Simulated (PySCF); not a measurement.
**CH6BN3O: NMR shifts at several levels of theory**

Aim: compute the NMR shifts of CH6BN3O (`NB(N)NC=O`) at several levels, and see how far they spread and what each costs.

Programs: PySCF 2.14.0, with density-fitted response routines of our own. Each step states its level of theory. These are calculated values for one molecule in the gas phase, unless marked as measured. Atoms count from 0, in the outputs and in this text.

## 1. The starting structure

12 atoms, charge 0, multiplicity 1; geometry from: GFN2-xTB. The atoms were then displaced at random by about 0.01 Å, so the start is not that level's minimum.

Bonds of the start (Å): N0–B1 1.40, B1–N2 1.39, B1–N3 1.50, N3–C4 1.31, C4–O5 1.22, N0–H6 1.02, N0–H7 0.98, N2–H8 1.03, N2–H9 0.99, N3–H10 1.01, C4–H11 1.11.

## 2. Geometry optimisation at PBE0-D3(BJ)/def2-SVP

Job settings and geometry (Å):

```
{"job": {"xc": "PBE0", "basis": "def2-SVP", "d3": "d3bj", "grid": 1, "shake": 0.01, "kind": "geom"}, "charge": 0, "multiplicity": 1}
N     -1.742240    -0.717110     0.094730
B     -0.560210     0.027010     0.085790
N     -0.488330     1.378670     0.411970
N      0.701520    -0.693340    -0.290990
C      1.914360    -0.205190    -0.353440
O      2.246760     0.942470    -0.101280
H     -2.632660    -0.277860     0.333360
H     -1.820670    -1.655720    -0.158780
H      0.423960     1.848380     0.422500
H     -1.242760     1.956170     0.704960
H      0.567210    -1.673850    -0.516320
H      2.672750    -0.957910    -0.641540
```

Run with:

```bash
$ OMP_NUM_THREADS=1 python probes_run.py task.json out
```

The driver reads the jobs from task.json and runs them one after another.

Standard output:

```text
step   0  E = -305.61734736  max force = 0.061747
step   1  E = -305.62125381  max force = 0.012732
step   2  E = -305.62169889  max force = 0.004517
step   3  E = -305.62101484  max force = 0.011887
step   4  E = -305.62236489  max force = 0.003859
step   5  E = -305.62223498  max force = 0.007160
step   6  E = -305.62251941  max force = 0.000957
step   7  E = -305.62256733  max force = 0.001178
step   8  E = -305.62260831  max force = 0.001097
step   9  E = -305.62262385  max force = 0.000509
step  10  E = -305.62263158  max force = 0.000365
optimisation converged
```

It took 82 s on 1 thread of Arm Neoverse N1, shared host; peak memory 0.47 GiB.

Relaxation path: (the energy doesn't fall at every step)

```
step  energy from step 0 (eV)  largest force component (eV/Å)
   0                   0.0000                          3.1752
   1                  -0.1063                          0.6547
   2                  -0.1184                          0.2323
   3                  -0.0998                          0.6113
   4                  -0.1365                          0.1984
   5                  -0.1330                          0.3682
   6                  -0.1407                          0.0492
   7                  -0.1420                          0.0606
   8                  -0.1432                          0.0564
   9                  -0.1436                          0.0262
  10                  -0.1438                          0.0188
```

Distances of close pairs at the start and the end, largest changes first:

```
 bond  before (Å)  after (Å)  change (Å)
N3–C4       1.309      1.359      +0.050
N0–H7       0.975      1.009      +0.033
B1–N3       1.501      1.477      -0.024
N0–B1       1.397      1.420      +0.024
N2–H9       0.994      1.008      +0.014
N2–H8       1.026      1.013      -0.013
B1–N2       1.392      1.405      +0.012
N0–H6       1.021      1.009      -0.012
```

The next job starts from the end point, and lists it.

```
                         at the end point                value
rotational constants (GHz, main isotopes)  7.469, 2.521, 1.885
                        dipole moment (D)                 3.88
```

## 3. Nuclear shieldings: PBE0/6-31G*

Job settings and geometry (Å):

```
{"job": {"kind": "nmr", "xc": "PBE0", "basis": "6-31G*", "pop": true}, "charge": 0, "multiplicity": 1}
N     -1.734206    -0.756939     0.272873
B     -0.544147     0.010013     0.159702
N     -0.434266     1.356994     0.542979
N      0.642957    -0.664218    -0.403897
C      1.873999    -0.123419    -0.599476
O      2.206750     1.011484    -0.332573
H     -2.584670    -0.383842     0.666964
H     -1.793245    -1.739955     0.054448
H      0.449827     1.835178     0.413484
H     -1.191367     1.899866     0.927882
H      0.565645    -1.629661    -0.698810
H      2.598746    -0.845890    -1.050214
```

With the program's defaults for keys left out, this is: GIAO PBE0/6-31G* NMR shielding, non-relativistic, gas phase.

Standard output:

```text
coarse grid: 10168 points
cycle   1  E = -305.6978489436  dE =  9.353e-01  |g| = 9.085e-01  |ddm| = 3.332e+00
cycle   2  E = -305.2416745681  dE =  4.562e-01  |g| = 1.749e+00  |ddm| = 2.544e+00
cycle   3  E = -305.8543753516  dE = -6.127e-01  |g| = 2.839e-01  |ddm| = 2.001e+00
cycle   4  E = -305.8710799673  dE = -1.670e-02  |g| = 7.492e-02  |ddm| = 2.824e-01
cycle   5  E = -305.8721650569  dE = -1.085e-03  |g| = 2.023e-02  |ddm| = 6.352e-02
cycle   6  E = -305.8722539331  dE = -8.888e-05  |g| = 5.082e-03  |ddm| = 1.695e-02
cycle   7  E = -305.8722591004  dE = -5.167e-06  |g| = 1.635e-03  |ddm| = 4.756e-03
final grid: 98832 points
cycle   8  E = -305.8184114767  dE = -7.222e-06  |g| = 1.327e-02  |ddm| = 2.165e-02
cycle   9  E = -305.8183377593  dE =  7.372e-05  |g| = 2.343e-02  |ddm| = 2.692e-02
cycle  10  E = -305.8184460350  dE = -1.083e-04  |g| = 3.129e-03  |ddm| = 1.943e-02
cycle  11  E = -305.8184480257  dE = -1.991e-06  |g| = 1.751e-04  |ddm| = 2.444e-03
cycle  12  E = -305.8184480317  dE = -5.992e-09  |g| = 1.005e-04  |ddm| = 2.514e-04
cycle  13  E = -305.8184480340  dE = -2.353e-09  |g| = 2.041e-05  |ddm| = 1.069e-04
cycle  14  E = -305.8184480341  dE = -7.697e-11  |g| = 9.148e-06  |ddm| = 2.292e-05
converged SCF energy = -305.8184480341

GIAO shielding tensors (ppm)
atom      isotropic    diamagn.    paramagn.     s11        s22        s33       span
  0 N      223.951     319.994     -96.043    199.067    218.185    254.601     55.533
  1 B       95.415     199.244    -103.829     68.324    102.240    115.681     47.357
  2 N      216.341     321.875    -105.535    177.179    227.126    244.717     67.538
  3 N      135.791     324.987    -189.196     24.431    181.597    201.346    176.916
  4 C       41.688     245.892    -204.204    -42.882     62.604    105.341    148.223
  5 O      -56.225     398.165    -454.389   -335.414   -166.309    333.049    668.463
  6 H       31.097      30.241       0.856     24.520     28.675     40.095     15.575
  7 H       31.234      30.817       0.416     24.973     28.713     40.016     15.043
  8 H       27.591      31.162      -3.571     18.116     27.147     37.510     19.394
  9 H       30.701      30.888      -0.187     24.604     28.236     39.262     14.657
 10 H       28.135      32.071      -3.936     24.580     29.389     30.437      5.857
 11 H       23.747      25.635      -1.888     19.715     23.627     27.898      8.183
```

Wall time 14 s (1 thread of Arm Neoverse N1, shared host); peak memory 0.53 GiB.

The references, computed at this level on geometries of the same kind, shield at (ppm): ¹H TMS 31.96, ¹³C TMS 194.1, ¹⁵N NH3 259.4, ¹⁷O H2O 324.2, ¹¹B BF3·OEt2 112.3. Their shielding less the atom's gives the shift. The references are single molecules in the gas phase, so shifts against H2O, NH3, PH3, H3PO4 or CFCl3 are not on the usual liquid scales and can be off by tens of ppm. Atoms listed in one row are averaged.

```
         atoms                           environment  σ (ppm)  δ (ppm)
            C4                 amide carbonyl carbon     41.7    152.5
           H11  hydrogen on an amide carbonyl carbon    23.75     8.22
           H10    hydrogen on an amide-type nitrogen    28.14     3.83
H6, H7, H8, H9    hydrogen on a nitrogen bonded to B    30.16     1.81
            N3                   amide-type nitrogen    135.8    123.6
        N0, N2             nitrogen bonded to B, 2 H    220.1     39.2
            B1                   boron bonded to 3 N     95.4     16.8
            O5            amide-type carbonyl oxygen    -56.2    380.4
```

The run also stored atomic charges by several schemes (e):

```
 atoms  Mulliken    IAO  Hirshfeld  ESP fit
N0, N2     -0.85  -0.61      -0.26    -1.21
    B1      0.62   0.37       0.16     0.99
    N3     -0.63  -0.42      -0.15    -0.78
    C4      0.32   0.32       0.14     0.55
    O5     -0.45  -0.47      -0.27    -0.52
```

Mayer bond orders: N0–B1 1.12, B1–N2 1.23, B1–N3 0.90, N3–C4 1.17, C4–O5 1.84.

## 4. Nuclear shieldings: PBE0/6-311+G(2d,p)

Settings changed since step 3:

```diff
@@ -1,2 +1,2 @@
-{"job": {"kind": "nmr", "xc": "PBE0", "basis": "6-31G*", "pop": true}, "charge": 0, "multiplicity": 1}
+{"job": {"kind": "nmr", "xc": "PBE0", "basis": "6-311+G(2d,p)", "pop": true}, "charge": 0, "multiplicity": 1}
 N     -1.734206    -0.756939     0.272873
```

Method: GIAO PBE0/6-311+G(2d,p) NMR shielding, non-relativistic, gas phase.

Standard output:

```text
coarse grid: 10168 points
cycle   1  E = -305.7778504167  dE =  9.144e-01  |g| = 9.203e-01  |ddm| = 2.722e+00
cycle   2  E = -305.2446211390  dE =  5.332e-01  |g| = 1.870e+00  |ddm| = 2.808e+00
cycle   3  E = -305.9325172688  dE = -6.879e-01  |g| = 2.882e-01  |ddm| = 2.395e+00
cycle   4  E = -305.9484544643  dE = -1.594e-02  |g| = 9.171e-02  |ddm| = 2.307e-01
cycle   5  E = -305.9500589785  dE = -1.605e-03  |g| = 1.743e-02  |ddm| = 6.536e-02
cycle   6  E = -305.9501163845  dE = -5.741e-05  |g| = 6.568e-03  |ddm| = 1.282e-02
cycle   7  E = -305.9501248359  dE = -8.451e-06  |g| = 1.566e-03  |ddm| = 4.725e-03
final grid: 98832 points
cycle   8  E = -305.9386397433  dE = -3.822e-05  |g| = 1.383e-02  |ddm| = 5.388e-02
cycle   9  E = -305.9385543721  dE =  8.537e-05  |g| = 2.534e-02  |ddm| = 2.173e-02
cycle  10  E = -305.9386728764  dE = -1.185e-04  |g| = 3.031e-03  |ddm| = 1.643e-02
cycle  11  E = -305.9386746307  dE = -1.754e-06  |g| = 2.930e-04  |ddm| = 1.896e-03
cycle  12  E = -305.9386746467  dE = -1.604e-08  |g| = 1.311e-04  |ddm| = 2.907e-04
cycle  13  E = -305.9386746505  dE = -3.813e-09  |g| = 2.701e-05  |ddm| = 1.122e-04
cycle  14  E = -305.9386746507  dE = -1.430e-10  |g| = 9.833e-06  |ddm| = 2.710e-05
converged SCF energy = -305.9386746507

GIAO shielding tensors (ppm)
atom      isotropic    diamagn.    paramagn.     s11        s22        s33       span
  0 N      218.098     318.435    -100.337    186.691    209.771    257.834     71.143
  1 B       82.536     188.316    -105.779     51.309     90.398    105.902     54.594
  2 N      206.731     320.400    -113.669    160.686    219.027    240.481     79.796
  3 N      117.398     317.769    -200.371    -10.841    166.300    196.735    207.576
  4 C       21.306     253.020    -231.714    -72.520     43.465     92.972    165.492
  5 O      -91.165     394.105    -485.269   -393.506   -200.148    320.159    713.666
  6 H       30.364      31.124      -0.760     24.158     28.190     38.743     14.585
  7 H       30.481      31.957      -1.475     24.476     28.210     38.758     14.282
  8 H       26.544      31.643      -5.099     17.664     25.861     36.107     18.443
  9 H       29.895      31.657      -1.762     24.214     27.767     37.703     13.489
 10 H       27.163      32.461      -5.298     23.842     28.460     29.187      5.344
 11 H       22.928      27.801      -4.873     18.792     23.571     26.421      7.630
```

Wall time 35 s (1 thread of Arm Neoverse N1, shared host); peak memory 0.92 GiB.

In short: δ C4 165.1, N3 144.5, N0 49.5, B1 19.9, H11 8.58, H10 4.35 ppm (means over like atoms).

## 5. Nuclear shieldings: PBE0/def2-SVP

Settings changed since step 4:

```diff
@@ -1,2 +1,2 @@
-{"job": {"kind": "nmr", "xc": "PBE0", "basis": "6-311+G(2d,p)", "pop": true}, "charge": 0, "multiplicity": 1}
+{"job": {"kind": "nmr", "xc": "PBE0", "basis": "def2-SVP", "pop": true}, "charge": 0, "multiplicity": 1}
 N     -1.734206    -0.756939     0.272873
```

Level: GIAO PBE0/def2-SVP NMR shielding, non-relativistic, gas phase.

Standard output:

```text
coarse grid: 10168 points
cycle   1  E = -305.4135448637  dE =  8.784e-01  |g| = 8.966e-01  |ddm| = 3.572e+00
cycle   2  E = -304.9344495204  dE =  4.791e-01  |g| = 1.772e+00  |ddm| = 2.539e+00
cycle   3  E = -305.5653253298  dE = -6.309e-01  |g| = 2.788e-01  |ddm| = 1.991e+00
cycle   4  E = -305.5812907526  dE = -1.597e-02  |g| = 7.713e-02  |ddm| = 2.749e-01
cycle   5  E = -305.5824605402  dE = -1.170e-03  |g| = 1.881e-02  |ddm| = 6.293e-02
cycle   6  E = -305.5825352741  dE = -7.473e-05  |g| = 5.360e-03  |ddm| = 1.720e-02
cycle   7  E = -305.5825410530  dE = -5.779e-06  |g| = 1.616e-03  |ddm| = 4.781e-03
final grid: 98832 points
cycle   8  E = -305.6152300567  dE = -5.206e-06  |g| = 1.333e-02  |ddm| = 2.224e-02
cycle   9  E = -305.6151496226  dE =  8.043e-05  |g| = 2.414e-02  |ddm| = 2.722e-02
cycle  10  E = -305.6152644051  dE = -1.148e-04  |g| = 2.997e-03  |ddm| = 1.949e-02
cycle  11  E = -305.6152662409  dE = -1.836e-06  |g| = 1.521e-04  |ddm| = 2.292e-03
cycle  12  E = -305.6152662454  dE = -4.507e-09  |g| = 9.397e-05  |ddm| = 2.447e-04
cycle  13  E = -305.6152662474  dE = -2.011e-09  |g| = 2.052e-05  |ddm| = 9.567e-05
cycle  14  E = -305.6152662475  dE = -8.413e-11  |g| = 8.553e-06  |ddm| = 2.187e-05
converged SCF energy = -305.6152662475

GIAO shielding tensors (ppm)
atom      isotropic    diamagn.    paramagn.     s11        s22        s33       span
  0 N      229.180     308.357     -79.177    201.025    222.298    264.216     63.191
  1 B       90.836     208.312    -117.476     62.776     97.762    111.970     49.193
  2 N      221.109     309.912     -88.803    178.721    232.511    252.094     73.372
  3 N      134.265     318.814    -184.549     14.392    182.041    206.363    191.971
  4 C       37.518     250.529    -213.011    -50.356     56.626    106.286    156.642
  5 O      -71.253     397.347    -468.599   -371.656   -181.780    339.678    711.334
  6 H       30.186      30.455      -0.268     23.634     27.781     39.144     15.510
  7 H       30.348      31.261      -0.913     24.128     27.961     38.955     14.827
  8 H       26.438      32.175      -5.737     16.816     26.095     36.404     19.588
  9 H       29.804      31.103      -1.299     23.806     27.286     38.320     14.514
 10 H       27.337      33.403      -6.066     23.995     28.821     29.196      5.201
 11 H       23.531      27.189      -3.659     19.430     23.766     27.396      7.967
```

Run time: 16 s. Hardware: 1 thread of Arm Neoverse N1, shared host; peak memory 0.59 GiB.

In short: δ C4 156.2, N3 135.6, N0 44.7, B1 19.8, H11 7.81, H10 4.00 ppm (means over like atoms).

## 6. Nuclear shieldings: PBE0/def2-TZVP

Settings changed since step 5:

```diff
@@ -1,2 +1,2 @@
-{"job": {"kind": "nmr", "xc": "PBE0", "basis": "def2-SVP", "pop": true}, "charge": 0, "multiplicity": 1}
+{"job": {"kind": "nmr", "xc": "PBE0", "basis": "def2-TZVP", "pop": true}, "charge": 0, "multiplicity": 1}
 N     -1.734206    -0.756939     0.272873
```

Method: GIAO PBE0/def2-TZVP NMR shielding, non-relativistic, gas phase.

Standard output:

```text
coarse grid: 10168 points
cycle   1  E = -305.8046730618  dE =  9.033e-01  |g| = 9.296e-01  |ddm| = 2.551e+00
cycle   2  E = -305.2872725040  dE =  5.174e-01  |g| = 1.861e+00  |ddm| = 2.897e+00
cycle   3  E = -305.9604860199  dE = -6.732e-01  |g| = 2.926e-01  |ddm| = 2.481e+00
cycle   4  E = -305.9769997781  dE = -1.651e-02  |g| = 8.874e-02  |ddm| = 2.352e-01
cycle   5  E = -305.9784656881  dE = -1.466e-03  |g| = 1.884e-02  |ddm| = 5.772e-02
cycle   6  E = -305.9785337999  dE = -6.811e-05  |g| = 6.576e-03  |ddm| = 1.356e-02
cycle   7  E = -305.9785422571  dE = -8.457e-06  |g| = 1.644e-03  |ddm| = 5.127e-03
final grid: 98832 points
cycle   8  E = -305.9626807176  dE = -4.504e-05  |g| = 1.373e-02  |ddm| = 5.197e-02
cycle   9  E = -305.9626003215  dE =  8.040e-05  |g| = 2.484e-02  |ddm| = 2.121e-02
cycle  10  E = -305.9627135694  dE = -1.132e-04  |g| = 3.147e-03  |ddm| = 1.609e-02
cycle  11  E = -305.9627154387  dE = -1.869e-06  |g| = 2.605e-04  |ddm| = 2.124e-03
cycle  12  E = -305.9627154504  dE = -1.174e-08  |g| = 1.324e-04  |ddm| = 2.751e-04
cycle  13  E = -305.9627154543  dE = -3.852e-09  |g| = 2.662e-05  |ddm| = 1.193e-04
cycle  14  E = -305.9627154544  dE = -1.380e-10  |g| = 9.417e-06  |ddm| = 2.295e-05
converged SCF energy = -305.9627154544

GIAO shielding tensors (ppm)
atom      isotropic    diamagn.    paramagn.     s11        s22        s33       span
  0 N      221.848     318.040     -96.191    193.963    210.786    260.796     66.832
  1 B       82.931     195.390    -112.460     51.234     90.343    107.214     55.981
  2 N      211.203     317.685    -106.483    168.732    220.168    244.708     75.976
  3 N      119.959     317.407    -197.447     -6.631    166.337    200.172    206.804
  4 C       20.498     245.558    -225.059    -73.806     42.452     92.849    166.655
  5 O      -94.837     400.277    -495.115   -398.858   -207.300    321.646    720.504
  6 H       30.327      30.455      -0.128     24.134     28.088     38.760     14.626
  7 H       30.465      31.366      -0.901     24.450     28.171     38.775     14.325
  8 H       26.575      30.972      -4.397     17.663     25.896     36.167     18.504
  9 H       29.861      30.911      -1.051     24.209     27.623     37.749     13.539
 10 H       27.131      32.799      -5.667     23.845     28.430     29.119      5.274
 11 H       22.959      27.033      -4.074     18.874     23.608     26.396      7.522
```

It took 43 s on 1 thread of Arm Neoverse N1, shared host; peak memory 0.98 GiB.

In short: δ C4 166.2, N3 146.0, N0 49.4, B1 19.7, H11 8.52, H10 4.35 ppm (means over like atoms).

## 7. Nuclear shieldings: PBE0/cc-pVDZ

Settings changed since step 6:

```diff
@@ -1,2 +1,2 @@
-{"job": {"kind": "nmr", "xc": "PBE0", "basis": "def2-TZVP", "pop": true}, "charge": 0, "multiplicity": 1}
+{"job": {"kind": "nmr", "xc": "PBE0", "basis": "cc-pVDZ", "pop": true}, "charge": 0, "multiplicity": 1}
 N     -1.734206    -0.756939     0.272873
```

Level: GIAO PBE0/cc-pVDZ NMR shielding, non-relativistic, gas phase.

Standard output:

```text
coarse grid: 10168 points
cycle   1  E = -305.6742819625  dE =  9.551e-01  |g| = 9.088e-01  |ddm| = 6.527e+00
cycle   2  E = -305.1895303121  dE =  4.848e-01  |g| = 1.785e+00  |ddm| = 3.173e+00
cycle   3  E = -305.8285588926  dE = -6.390e-01  |g| = 2.889e-01  |ddm| = 2.157e+00
cycle   4  E = -305.8457321848  dE = -1.717e-02  |g| = 7.790e-02  |ddm| = 4.585e-01
cycle   5  E = -305.8469154858  dE = -1.183e-03  |g| = 1.983e-02  |ddm| = 1.142e-01
cycle   6  E = -305.8469987375  dE = -8.325e-05  |g| = 5.651e-03  |ddm| = 3.506e-02
cycle   7  E = -305.8470052356  dE = -6.498e-06  |g| = 1.650e-03  |ddm| = 8.035e-03
final grid: 98832 points
cycle   8  E = -305.8548132382  dE = -8.095e-06  |g| = 1.313e-02  |ddm| = 5.267e-02
cycle   9  E = -305.8547398656  dE =  7.337e-05  |g| = 2.332e-02  |ddm| = 4.220e-02
cycle  10  E = -305.8548467756  dE = -1.069e-04  |g| = 3.153e-03  |ddm| = 2.743e-02
cycle  11  E = -305.8548487863  dE = -2.011e-06  |g| = 1.751e-04  |ddm| = 3.848e-03
cycle  12  E = -305.8548487922  dE = -5.972e-09  |g| = 1.049e-04  |ddm| = 4.872e-04
cycle  13  E = -305.8548487948  dE = -2.570e-09  |g| = 2.016e-05  |ddm| = 1.710e-04
cycle  14  E = -305.8548487949  dE = -7.515e-11  |g| = 9.280e-06  |ddm| = 3.529e-05
converged SCF energy = -305.8548487949

GIAO shielding tensors (ppm)
atom      isotropic    diamagn.    paramagn.     s11        s22        s33       span
  0 N      231.502     306.521     -75.019    203.087    224.095    267.324     64.237
  1 B       94.166     211.461    -117.295     66.110    100.179    116.209     50.100
  2 N      222.617     308.208     -85.591    180.031    233.271    254.549     74.518
  3 N      134.808     313.145    -178.337     15.651    181.519    207.254    191.603
  4 C       40.421     251.632    -211.210    -48.835     60.272    109.827    158.662
  5 O      -71.982     399.949    -471.931   -362.440   -178.684    325.179    687.619
  6 H       30.298      30.545      -0.247     23.799     28.057     39.038     15.239
  7 H       30.428      31.391      -0.963     24.217     28.237     38.828     14.611
  8 H       26.488      32.792      -6.304     16.998     26.234     36.233     19.235
  9 H       29.876      31.253      -1.377     23.960     27.511     38.157     14.196
 10 H       27.445      33.482      -6.037     24.154     28.898     29.282      5.127
 11 H       23.215      27.115      -3.901     19.050     23.453     27.141      8.091
```

Run time: 17 s. Hardware: 1 thread of Arm Neoverse N1, shared host; peak memory 0.63 GiB.

Key values: δ C4 156.3, N3 138.3, N0 46.1, B1 19.7, H11 8.08, H10 3.85 ppm (means over like atoms).

(Part 1 of 2 ends here.)
